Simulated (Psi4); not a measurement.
# GeH2S (SMILES [SH][GeH]) at PBE/cc-pV5Z (density fitting, sweep point 4)

Aim: the vertical singlet–triplet gap of GeH2S at PBE/cc-pV5Z (density fitting, sweep point 4), from 2 runs. 

The calculation is run with Psi4 1.11.

### Step 1. The system as given

The species is GeH2S (4 atoms), meant as a singlet with charge 0. As SMILES, `[SH][GeH]`. The coordinates come from a PBE0-D4/def2-TZVP relaxation.

Bond lengths: S1–Ge2 2.225 Å, S1–H3 1.342 Å, Ge2–H4 1.595 Å. Angles: S1–Ge2–H4 93.7°, Ge2–S1–H3 100.2°.

### Step 2. The energy at PBE/cc-pV5Z (density fitting, sweep point 4)

Input file calc.inp:

```
memory 1600 mb

molecule system {
  0 1
  S     -0.83771559    -2.27107286     0.51343859
  Ge    -1.59058248     1.39442891    -1.40520035
  H      1.47247460    -1.81810550     1.45735679
  H      1.06051430     2.58117691    -0.60357852
  units au
  symmetry c1
}

set globals {
  puream true
  scf_type df
  dft_radial_points 99
  dft_spherical_points 590
}

E, wfn = energy('pbe/cc-pV5Z', return_wfn=True)
```

Started as:

```sh
psi4 -i calc.inp -o calc.out -n 1
```

calc.out:

```text
[...]
  Running in c1 symmetry.
[...]
  Nuclear repulsion =  147.947927365054511
[...]
  Multiplicity = 1
[...]
  Nalpha       = 25
  Nbeta        = 25
[...]
    Number of basis functions: 309
[...]
   @DF-RKS iter   1: -2473.80399893021240   -1.05525e+00   1.29307e-02 DIIS/ADIIS
[...]
   @DF-RKS iter  11: -2475.98359067507727   -5.88815e-07   8.22208e-07 DIIS
[...]
    Orbital Energies [Eh]
    ---------------------
    Doubly Occupied:
       1A   -397.046849     2A    -88.049261     3A    -49.151607
       4A    -43.766371     5A    -43.763806     6A    -43.762207
       7A     -7.685448     8A     -5.973080     9A     -5.705724
      10A     -5.701535    11A     -5.700727    12A     -4.194251
      13A     -4.186964    14A     -4.181872    15A     -1.099224
      16A     -1.097480    17A     -1.093452    18A     -1.089898
      19A     -1.088042    20A     -0.671713    21A     -0.461883
      22A     -0.375554    23A     -0.273891    24A     -0.257281
      25A     -0.224339
[...]
  @DF-RKS Final Energy: -2475.98359067507727
   => Energetics <=
    Nuclear Repulsion Energy =            147.9479273650545110
    One-Electron Energy =               -3741.0795264703747307
    Two-Electron Energy =                1222.0861097073920973
    DFT Exchange-Correlation Energy =    -104.9381012771490020
    Empirical Dispersion Energy =           0.0000000000000000
    VV10 Nonlocal Energy =                  0.0000000000000000
    Total Energy =                      -2475.9835906750772665
[...]
 Multipole Moments:
 ------------------------------------------------------------------------------------
     Multipole            Electronic (a.u.)      Nuclear  (a.u.)        Total (a.u.)
 ------------------------------------------------------------------------------------
 L = 1.  Multiply by 2.5417464519 to convert [e a0] to [Debye]
 Dipole X            :         -3.7036616            3.9383739            0.2347123
 Dipole Y            :          5.6332475           -5.4256735            0.2075740
 Dipole Z            :         -4.2002163            4.2278567            0.0276405
 Magnitude           :                                                    0.3145486
[...]
```

Wall time 55 s (1 thread of Intel Xeon Platinum 8375C at 2.90GHz (Ice Lake), shared host); peak memory 2.2 GiB.

### Step 3. The triplet, same level

Input file calc.in:

```
memory 1600 MB

molecule geom {
  0 3
  S     -0.83771559    -2.27107286     0.51343859
  Ge    -1.59058248     1.39442891    -1.40520035
  H      1.47247460    -1.81810550     1.45735679
  H      1.06051430     2.58117691    -0.60357852
  units au
  symmetry c1
}

set {
  basis                cc-pV5Z
  reference            uks
  puream               true
  scf_type             df
  dft_radial_points    99
  dft_spherical_points 590
  maxiter              150
}

energy_value, wavefunction = energy('pbe', return_wfn=True)
```

Started as:

```sh
psi4 calc.in calc.out -n 1
```

calc.out:

```text
[...]
  Running in c1 symmetry.
[...]
  Nuclear repulsion =  147.947927365054511
[...]
  Multiplicity = 3
[...]
  Nalpha       = 26
  Nbeta        = 24
[...]
    Number of basis functions: 309
[...]
   @DF-UKS iter   1: -2473.59023402050070   -8.41487e-01   1.30258e-02 ADIIS/DIIS
[...]
   @DF-UKS iter  13: -2475.90039129238130   -1.67633e-07   6.80501e-07 DIIS
[...]
   @S^2 Observed:                2.002845716E+00
[...]
    Orbital Energies [Eh]
    ---------------------
    Alpha Occupied:
       1A   -397.062716     2A    -88.044320     3A    -49.166591
       4A    -43.780087     5A    -43.779283     6A    -43.779021
       7A     -7.680662     8A     -5.989671     9A     -5.702379
      10A     -5.697882    11A     -5.693784    12A     -4.206509
      13A     -4.203847    14A     -4.203159    15A     -1.114074
      16A     -1.112692    17A     -1.111287    18A     -1.109672
      19A     -1.109024    20A     -0.674585    21A     -0.485926
      22A     -0.384476    23A     -0.284987    24A     -0.273049
      25A     -0.255713    26A     -0.147671
    Alpha Virtual:
[...]
  @DF-UKS Final Energy: -2475.90039129238130
   => Energetics <=
    Nuclear Repulsion Energy =            147.9479273650545110
    One-Electron Energy =               -3740.5651888813836194
    Two-Electron Energy =                1221.6509327801388736
    DFT Exchange-Correlation Energy =    -104.9340625561910940
    Empirical Dispersion Energy =           0.0000000000000000
    VV10 Nonlocal Energy =                  0.0000000000000000
    Total Energy =                      -2475.9003912923813004
[...]
 Multipole Moments:
 ------------------------------------------------------------------------------------
     Multipole            Electronic (a.u.)      Nuclear  (a.u.)        Total (a.u.)
 ------------------------------------------------------------------------------------
 L = 1.  Multiply by 2.5417464519 to convert [e a0] to [Debye]
 Dipole X            :         -3.7942564            3.9383739            0.1441176
 Dipole Y            :          5.7928949           -5.4256735            0.3672214
 Dipole Z            :         -4.3121716            4.2278567           -0.0843148
 Magnitude           :                                                    0.4033986
[...]
```

Wall time 1.9 min (1 thread of Intel Xeon Platinum 8375C at 2.90GHz (Ice Lake), shared host); peak memory 2.2 GiB.

### Step 4. Outcome

Level: PBE/cc-pV5Z (density fitting, sweep point 4).

| quantity | value |
| --- | --- |
| singlet: total energy | -2475.98359 Eh |
| singlet: dipole moment | 0.80 D |
| singlet: HOMO energy | -6.10 eV |
| singlet: LUMO energy | -3.40 eV |
| singlet: HOMO–LUMO gap | 2.70 eV |
| triplet: total energy | -2475.90039 Eh |
| triplet: dipole moment | 1.03 D |
| triplet: HOMO energy (highest over α and β) | -4.02 eV |
| triplet: ⟨S²⟩ | 2.003 |
| vertical energy of the triplet above the singlet | 2.264 eV |

In words: At this shape the triplet lies 2.26 eV (218 kJ/mol) above the singlet.
